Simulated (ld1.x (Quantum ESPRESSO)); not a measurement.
**A PAW potential for iridium, from input to tests**

Aim: build the potential from the settings below, then test how well it stands in for the atom: other configurations, scattering, ghost states and the plane-wave cutoff that it needs.

Program: ld1.x (Quantum ESPRESSO) 7.5. Reference atom: PBE, scalar-relativistic, spherical and spin-unpolarised. All values are calculated.

### Step 1. The atom and the settings

The settings as typed:

| Property | Result |
| --- | --- |
| element | iridium (Ir, Z = 77) |
| type | PAW |
| frozen core | [Kr] 4d10 4f14 5s2 |
| valence charge | 15 |
| reference configuration | 5p6 5d7 6s2 6p0 |
| partial waves | 6s (bound): rcut 1.95, rcutus 2.15 bohr; 6s channel at 1 Ry: rcut 1.95, rcutus 2.15 bohr; 5p (bound): rcut 1.70, rcutus 2.05 bohr; 6p (bound, empty): rcut 1.70, rcutus 2.05 bohr; 5d (bound): rcut 1.75, rcutus 2.20 bohr; 5d channel at -0.15 Ry: rcut 1.75, rcutus 2.20 bohr |
| local potential | all-electron potential smoothed inside 1.70 bohr (lloc = -2) |
| core correction | a·sin(br)/r model core inside 1.45 bohr |
| augmentation charge | BESSEL, radius 1.85 bohr |

An earlier all-electron run gives the scale for the radii.

All-electron outer shells of the reference configuration (PBE, scalar-relativistic, ld1.x):

| shell | level (eV) | outermost node (bohr) | outermost maximum (bohr) |
| --- | --- | --- | --- |
| 5s | -97.99 | 0.50 | 0.89 |
| 4f | -62.19 | – | 0.39 |
| 5p | -54.70 | 0.54 | 1.01 |
| 5d | -7.15 | 0.59 | 1.29 |
| 6s | -6.33 | 1.17 | 2.38 |
| 6p | -1.22 | 1.39 | 3.47 |

### Step 2. The generation run

Input file Ir.in:

```
 &input
   title='Ir', zed=77., rel=1, dft='PBE', iswitch=3,
   config='[Xe] 4f14 5d7 6s2 6p0',
   nld=3, rlderiv=2.40, eminld=-6.0, emaxld=5.0, deld=0.02
 /
 &inputp
   pseudotype=3, lpaw=.true., tm=.true., lloc=-2, rcloc=1.70,
   nlcc=.true., rcore=1.45,
   which_augfun='BESSEL', rmatch_augfun=1.85,
   file_pseudopw='Ir.UPF', file_wfcaegen='ae.wfc', file_wfcncgen='nc.wfc', file_beta='beta', file_chi='chi', file_wfcusgen='us.wfc'
 /
6
6S  1  0   2.00   0.00  1.95  2.15  0.0
6S  1  0   0.00   1.00  1.95  2.15  0.0
5P  2  1   6.00   0.00  1.70  2.05  0.0
6P  3  1   0.00   0.00  1.70  2.05  0.0
5D  3  2   7.00   0.00  1.75  2.20  0.0
5D  3  2   0.00  -0.15  1.75  2.20  0.0
 &test
   configts(1)='5p6 5d7 6s2 6p0'
 /
```

Command:

```sh
ld1.x < Ir.in > Ir.out
```

The output, Ir.out (without the banner and most projector matrices):

```text
     Program LD1 v.7.5
     --------------------------- All-electron run ----------------------------

     Ir
     scalar relativistic calculation

     atomic number is 77.00
     dft =PBE   lsd =0 sic =0 latt =0  beta=0.20 tr2=1.0E-14
     Exchange-correlation= PBE
                           (   1   4   3   4   0   0   0)
     mesh =1277 r(mesh) = 100.10249 a.u. xmin = -7.00 dx = 0.01250
     1 Ry =  13.60569312 eV, c = 137.03599908

     n l     nl                  e(Ry)          e(Ha)          e(eV)
     1 0     1S 1( 2.00)     -5596.0956     -2798.0478    -76138.7589
     2 0     2S 1( 2.00)      -978.9318      -489.4659    -13319.0457
     2 1     2P 1( 6.00)      -850.3235      -425.1617    -11569.2402
     3 0     3S 1( 2.00)      -228.9657      -114.4829     -3115.2374
     3 1     3P 1( 6.00)      -191.3673       -95.6836     -2603.6843
     4 0     4S 1( 2.00)       -48.8466       -24.4233      -664.5919
     4 1     4P 1( 6.00)       -36.5182       -18.2591      -496.8553
     3 2     3D 1(10.00)      -150.0207       -75.0104     -2041.1361
     5 0     5S 1( 2.00)        -7.2018        -3.6009       -97.9852
     5 1     5P 1( 6.00)        -4.0202        -2.0101       -54.6982
     4 2     4D 1(10.00)       -21.3872       -10.6936      -290.9872
     4 3     4F 1(14.00)        -4.5710        -2.2855       -62.1919
     5 2     5D 1( 7.00)        -0.5253        -0.2627        -7.1472
     6 0     6S 1( 2.00)        -0.4653        -0.2327        -6.3309
     6 1     6P 1( 0.00)        -0.0894        -0.0447        -1.2160

     final scf error:  5.4E-15 reached in  24 iterations

     Etot =  -35655.108730 Ry,  -17827.554365 Ha, -485112.467649 eV

     Ekin =   39651.015484 Ry,   19825.507742 Ha,  539479.548692 eV
     Encl =  -88486.601676 Ry,  -44243.300838 Ha,-1203921.547906 eV
     Eh   =   13872.563745 Ry,    6936.281873 Ha,  188745.845145 eV
     Exc  =    -692.086283 Ry,    -346.043141 Ha,   -9416.313581 eV

     normalization and overlap integrals

     s(1S/1S) =  1.000000  <r> =   0.0174  <r2> =    0.0004  r(max) =   0.0108
     s(2S/2S) =  1.000000  <r> =   0.0736  <r2> =    0.0064  r(max) =   0.0620
     s(2P/2P) =  1.000000  <r> =   0.0662  <r2> =    0.0054  r(max) =   0.0514
     s(3S/3S) =  1.000000  <r> =   0.1904  <r2> =    0.0415  r(max) =   0.1749
     s(3P/3P) =  1.000000  <r> =   0.1913  <r2> =    0.0424  r(max) =   0.1749
     s(4S/4S) =  1.000000  <r> =   0.4233  <r2> =    0.2022  r(max) =   0.3990
     s(4P/4P) =  1.000000  <r> =   0.4505  <r2> =    0.2307  r(max) =   0.4195
     s(3D/3D) =  1.000000  <r> =   0.1733  <r2> =    0.0352  r(max) =   0.1414
     s(5S/5S) =  1.000000  <r> =   0.9777  <r2> =    1.0729  r(max) =   0.8880
     s(5P/5P) =  1.000000  <r> =   1.1338  <r2> =    1.4555  r(max) =   1.0062
     s(4D/4D) =  1.000000  <r> =   0.4784  <r2> =    0.2647  r(max) =   0.4247
     s(4F/4F) =  1.000000  <r> =   0.5352  <r2> =    0.3510  r(max) =   0.3940
     s(5D/5D) =  1.000000  <r> =   1.7200  <r2> =    3.5688  r(max) =   1.2920
     s(6S/6S) =  1.000000  <r> =   2.8992  <r2> =    9.6485  r(max) =   2.3838
     s(6P/6P) =  1.000000  <r> =   4.6523  <r2> =   25.8301  r(max) =   3.4684

     ------------------------ End of All-electron run ------------------------

     --------------------- Generating PAW atomic setup --------------------

      Generating local potential from pseudized AE potential:
      Matching radius rcloc =   1.7000
      Enforcing V''(0)=0 (lloc=-2)

      Local pseudo, rcloc= 1.701 Estimated cut-off energy=    11.24 Ry

      Computing core charge for nlcc:

       r > 1.46 : true rho core
       r < 1.46 : rho core = a sin(br)/r    a=   2.00  b=   1.89

      Integrated core pseudo-charge :   1.89
      Wfc-us  6S rcutus= 2.130  Estimated cut-off energy=     9.29 Ry
      Wfc-us  6S rcutus= 2.130  Estimated cut-off energy=    11.20 Ry
      Wfc-us  5P rcutus= 2.026  Estimated cut-off energy=    21.39 Ry
      Wfc-us  6P rcutus= 2.026  Estimated cut-off energy=    39.90 Ry
      Wfc-us  5D rcutus= 2.184  Estimated cut-off energy=    24.53 Ry
      Wfc-us  5D rcutus= 2.184  Estimated cut-off energy=    26.99 Ry

     Required augmentation: BESSEL   radius:    1.850000
     Suggested rho cutoff for augmentation:  28.81 Ry

     Estimated PAW energy = -819.510921 Ryd

     The PAW screened D coefficients
     0.48512     0.59459     0.00000     0.00000     0.00000     0.00000
     0.59459     0.72695     0.00000     0.00000     0.00000     0.00000
     0.00000     0.00000    -2.61568     0.10650     0.00000     0.00000
     0.00000     0.00000     0.10650    -0.39382     0.00000     0.00000
     0.00000     0.00000     0.00000     0.00000    -0.62506    -0.36006
     0.00000     0.00000     0.00000     0.00000    -0.36006    -0.20586

     The PAW descreened D coefficients (US)
     0.40290     0.44743     0.00000     0.00000     0.00000     0.00000
     0.44743     0.50107     0.00000     0.00000     0.00000     0.00000
     0.00000     0.00000     0.32105    -0.98486     0.00000     0.00000
     0.00000     0.00000    -0.98486    -1.49918     0.00000     0.00000
     0.00000     0.00000     0.00000     0.00000     1.11701     0.71914
     0.00000     0.00000     0.00000     0.00000     0.71914     0.46207

     ------------------- End of pseudopotential generation -------------------

     [... the all-electron block is printed once more ...]


     Computing logarithmic derivative in   2.39879
     Computing logarithmic derivative in   2.39879
     Computing the partial wave expansion
     R is outside the sphere for l=    0 j= 0.00
     R is outside the sphere for l=    0 j= 0.00
     R is outside the sphere for l=    1 j= 0.00
     R is outside the sphere for l=    1 j= 0.00
     R is outside the sphere for l=    2 j= 0.00
     R is outside the sphere for l=    2 j= 0.00

     ---------------------- Testing the pseudopotential ----------------------

     Ir
     scalar relativistic calculation

     atomic number is 77.00   valence charge is 15.00
     dft = SLA  PW   PBX  PBC   lsd =0 sic =0 latt =0  beta=0.20 tr2=1.0E-14
     mesh =1277 r(mesh) = 100.10249 xmin = -7.00 dx = 0.01250

     n l     nl             e AE (Ry)        e PS (Ry)    De AE-PS (Ry)
     2 1     5P   1( 6.00)       -4.02024       -4.02024        0.00000
     3 2     5D   1( 7.00)       -0.52531       -0.52531        0.00000
     1 0     6S   1( 2.00)       -0.46532       -0.46532        0.00000
     3 1     6P   1( 0.00)       -0.08937       -0.08937       -0.00000

     eps = 1.3E-16  iter =  4

     Etot =  -35655.108730 Ry,  -17827.554365 Ha, -485112.467649 eV
     Etotps =  -819.510927 Ry,    -409.755463 Ha,  -11150.014177 eV

     Ekin =     284.661507 Ry,     142.330753 Ha,    3873.017105 eV
     Encl =    -540.217581 Ry,    -270.108790 Ha,   -7350.034621 eV
     Ehrt =     128.131429 Ry,      64.065715 Ha,    1743.316903 eV
     Ecxc =    -692.086282 Ry,    -346.043141 Ha,   -9416.313564 eV
     (Ecc =      -1.653711 Ry,      -0.826856 Ha,     -22.499886 eV)

     ---------------------- End of pseudopotential test ----------------------
```

It took 2.6 s on 1 thread of Neoverse-V1, shared host. (Generation and the later configuration tests together.)

Partial waves on a coarse radial grid (AE all-electron, PS pseudo):

```
r (bohr)    5d AE   5d PS    5p AE   5p PS
   0.110   0.2592  0.0013   0.3116  0.0205
   0.220  -0.0832  0.0099  -0.0177  0.0800
   0.330  -0.3728  0.0320  -0.5660  0.1722
   0.440  -0.3229  0.0719  -0.4167  0.2878
   0.550  -0.0907  0.1310   0.0632  0.4152
   0.660   0.1781  0.2079   0.5337  0.5419
   0.770   0.4133  0.2982   0.8648  0.6558
   0.880   0.5924  0.3957   1.0441  0.7470
   0.990   0.7148  0.4928   1.1015  0.8080
   1.100   0.7885  0.5817   1.0756  0.8353
   1.210   0.8241  0.6557   0.9993  0.8288
   1.320   0.8315  0.7098   0.8976  0.7920
   1.430   0.8191  0.7414   0.7871  0.7310
   1.540   0.7934  0.7506   0.6783  0.6539
   1.650   0.7591  0.7400   0.5769  0.5691
   1.760   0.7199  0.7139   0.4858  0.4845
   1.870   0.6783  0.6775   0.4060  0.4060
   1.980   0.6359  0.6362   0.3372  0.3372
   2.090   0.5939  0.5940   0.2787  0.2787
   2.200   0.5530  0.5530   0.2294  0.2294
   2.310   0.5139  0.5139   0.1883  0.1883
   2.420   0.4766  0.4766   0.1541  0.1541
   2.530   0.4414  0.4414   0.1258  0.1258
   2.640   0.4083  0.4083   0.1026  0.1026
   2.750   0.3774  0.3774   0.0835  0.0835
   2.860   0.3485  0.3485   0.0678  0.0678
```

[end of part 1 of 2]
